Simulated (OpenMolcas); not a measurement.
**SnH3S (SMILES [SH][SnH2]): a chain of runs**

We compute a single-point energy (UHF/ANO-R1), then the vertical excitations (CASSCF(5,6)/ANO-R1), then the vertical excitations (CASPT2[IPEA 0.1](5,6)/ANO-R1), then a calculation of the kind “spin-orbit” (CASPT2(5,6)/ANO-R1), then the vertical excitations (CASPT2(5,6)/ANO-R1), then energy and gradient (CASSCF(5,6)/ANO-R1), then the vertical excitations (RASPT2(5,6)/ANO-R1) of SnH3S. 

The calculation is run with OpenMolcas 26.06.

1 further run of the same task is left out (it didn't finish).

## (1) The system as given

SnH3S: 5 atoms, total charge 0, spin state doublet. As SMILES, `[SH][SnH2]`. The shape comes from GFN2-xTB, which is rough for such elements, and wasn't checked as a minimum. This is one conformer, not always the lowest.

Bond lengths: S1–Sn2 2.469 Å, S1–H3 1.326 Å, Sn2–H4 1.824 Å, Sn2–H5 1.809 Å. Angles: S1–Sn2–H4 94.9°, S1–Sn2–H5 94.3°, Sn2–S1–H3 96.8°, H4–Sn2–H5 99.9°.

## (2) A single-point energy at UHF/ANO-R1 (sfX2C, RICD fitting, scramble 0.25) (run 1)

step1.input reads:

```
&GATEWAY
  COORD
  5
  bohr
  S      1.70370148    -1.47874849     1.98829424
  Sn     0.24736515     0.51831408    -1.97003948
  H     -0.03478986    -3.28147162     2.06873988
  H     -3.07870401     0.57079178    -1.06860233
  H      1.16242723     3.67111425    -1.01839231
  BASIS=ANO-R1
  GROUP=NoSym
  RICD

&SEWARD

&SCF
  UHF
  SPIN=2
  SCRAMBLE=0.25
  PRORBITALS=0
```

The run is started by

```console
export MOLCAS_MEM=1860
pymolcas step1.input > step1.log
```

Standard output, cut to the lines that bear on the results:

```text
--- Start Module: gateway ---
[...]
--- Stop Module: gateway /rc=_RC_ALL_IS_WELL_ ---
[...]
--- Start Module: seward ---
[...]
      Basis functions           76
--- Stop Module: seward /rc=_RC_ALL_IS_WELL_ ---
[...]
--- Start Module: scf ---
[...]
       Convergence after  16 Iterations
[...]
::    Total SCF energy                              -6574.1741135749
[...]
      Total spin, S                                     0.5070041483
[...]
      Total electronic charge=   69.000000
      Total            charge=   -0.000000
[...]
      Dipole Moment (debye):
      Origin of the operator (angstrom)=    0.2807    0.0541   -0.5899
                   X= -5.7093E-01               Y= -5.0777E-01               Z= -2.5369E+00           Total=  2.6495E+00
      Quadrupole Moment (debye*angstrom):
[...]
--- Stop Module: scf /rc=_RC_ALL_IS_WELL_ ---
[...]
```

Wall time 12 s (1 thread of Arm Neoverse V2, shared host); peak memory 0.27 GiB.

## (3) The vertical excitations at CASSCF(5,6)/ANO-R1 (sfX2C, RICD fitting, 4 states averaged) (run 2)

step2.inp reads:

```
&gateway
 coord
 5
 bohr
 S      1.70370148    -1.47874849     1.98829424
 Sn     0.24736515     0.51831408    -1.97003948
 H     -0.03478986    -3.28147162     2.06873988
 H     -3.07870401     0.57079178    -1.06860233
 H      1.16242723     3.67111425    -1.01839231
 basis
 ANO-R1
 group
 NoSym
 ricd

&seward

&rasscf
 fileorb
 $CurrDir/step1.UnaOrb
 spin
 2
 nactel
 5 0 0
 inactive
 32
 ras2
 6
 ciroot
 4 4 1
 orblisting
 NoCore
 orbappear
 Compact
```

The run is started by

```console
export MOLCAS_MEM=1860
pymolcas step2.inp > step2.log
```

Standard output, cut to the lines that bear on the results:

```text
[...]
      Basis functions           76
[...]
      Number of active orbitals                  6
[...]
      Spin quantum number                      0.5
[...]
      Active orbitals                            6
[...]
      Number of CSFs                           210
[...]
      Number of root(s) required                 4
[...]
      Convergence after 50 iterations
[...]
      Natural orbitals and occupation numbers for root  1
      sym 1:   1.960548   1.976091   1.004448   0.016965   0.031959   0.009988
      Natural orbitals and occupation numbers for root  2
      sym 1:   1.964691   1.024261   1.927163   0.044258   0.036421   0.003206
      Natural orbitals and occupation numbers for root  3
      sym 1:   1.018887   1.975687   1.921194   0.023545   0.047192   0.013495
      Natural orbitals and occupation numbers for root  4
      sym 1:   1.926361   1.726871   0.324450   0.983175   0.034161   0.004982
[...]
::    RASSCF root number  1 Total energy:  -6574.19095886
::    RASSCF root number  2 Total energy:  -6574.10790369
::    RASSCF root number  3 Total energy:  -6574.06655546
::    RASSCF root number  4 Total energy:  -6574.01649934
[...]
      Total electronic charge=   69.000000
      Total            charge=   -0.000000
[...]
```

Run time: 20 s. Hardware: 1 thread of Arm Neoverse V2, shared host; peak memory 0.27 GiB.

The roots found:

| excited state | energy (eV) |
| --- | --- |
| 1 | 2.260 |
| 2 | 3.385 |
| 3 | 4.747 |

## (4) The excited states at CASPT2[IPEA 0.1](5,6)/ANO-R1 (sfX2C, RICD fitting, PCM water, ipea shift 0.1 Eh, pt2 variant SS, 4 states averaged, sigma2 shift 0.3) (run 3)

step3.inp reads:

```
&GATEWAY
 Coord
 5
 bohr
 S      1.70370148    -1.47874849     1.98829424
 Sn     0.24736515     0.51831408    -1.97003948
 H     -0.03478986    -3.28147162     2.06873988
 H     -3.07870401     0.57079178    -1.06860233
 H      1.16242723     3.67111425    -1.01839231
 Basis = ANO-R1
 Group = NoSym
 RICD
 RF-Input
 PCM-Model
 Solvent=water
 End of RF-Input

&SEWARD

&RASSCF
 FileOrb = $CurrDir/step2.RasOrb
 Spin = 2
 Nactel = 5 0 0
 Inactive = 32
 Ras2 = 6
 CIRoot = 4 4 1
 OrbListing = NoCore
 OrbAppear = Compact
 RFRoot = 1

&CASPT2
 Multistate = all
 NoMultistate
 IPEA = 0.1
 Sig2 = 0.3
 RFPert
```

The run is started by

```console
export MOLCAS_MEM=1860
pymolcas step3.inp > step3.log
```

Standard output, cut to the lines that bear on the results:

```text
--- Start Module: gateway ---
[...]
      Basis functions           76
[...]
      Number of active orbitals                  6
[...]
      Spin quantum number                      0.5
[...]
      Active orbitals                            6
[...]
      Number of CSFs                           210
[...]
      Number of root(s) required                 4
[...]
      Convergence after 77 iterations
[...]
      Natural orbitals and occupation numbers for root  1
      sym 1:   1.960967   1.978364   1.003697   0.008756   0.032486   0.015731
      Natural orbitals and occupation numbers for root  2
      sym 1:   1.963921   1.024318   1.927291   0.044142   0.037231   0.003095
      Natural orbitals and occupation numbers for root  3
      sym 1:   1.021171   1.974689   1.916866   0.023502   0.050757   0.013014
[...]
::    RASSCF root number  1 Total energy:  -6574.19509842
::    RASSCF root number  2 Total energy:  -6574.10392163
[...]
      Total electronic charge=   69.000000
      Total            charge=   -0.000000
[...]
::    CASPT2 Root  1     Total energy:  -6574.74426856
::    CASPT2 Root  2     Total energy:  -6574.66395784
::    CASPT2 Root  3     Total energy:  -6574.62762487
::    CASPT2 Root  4     Total energy:  -6574.58137747
[...]
```

It took 83 s on 1 thread of Arm Neoverse V2, shared host; peak memory 0.27 GiB.

The roots found:

| excited state | energy (eV) |
| --- | --- |
| 1 | 2.185 |
| 2 | 3.174 |
| 3 | 4.432 |

(Continued in part 2 of 3.)
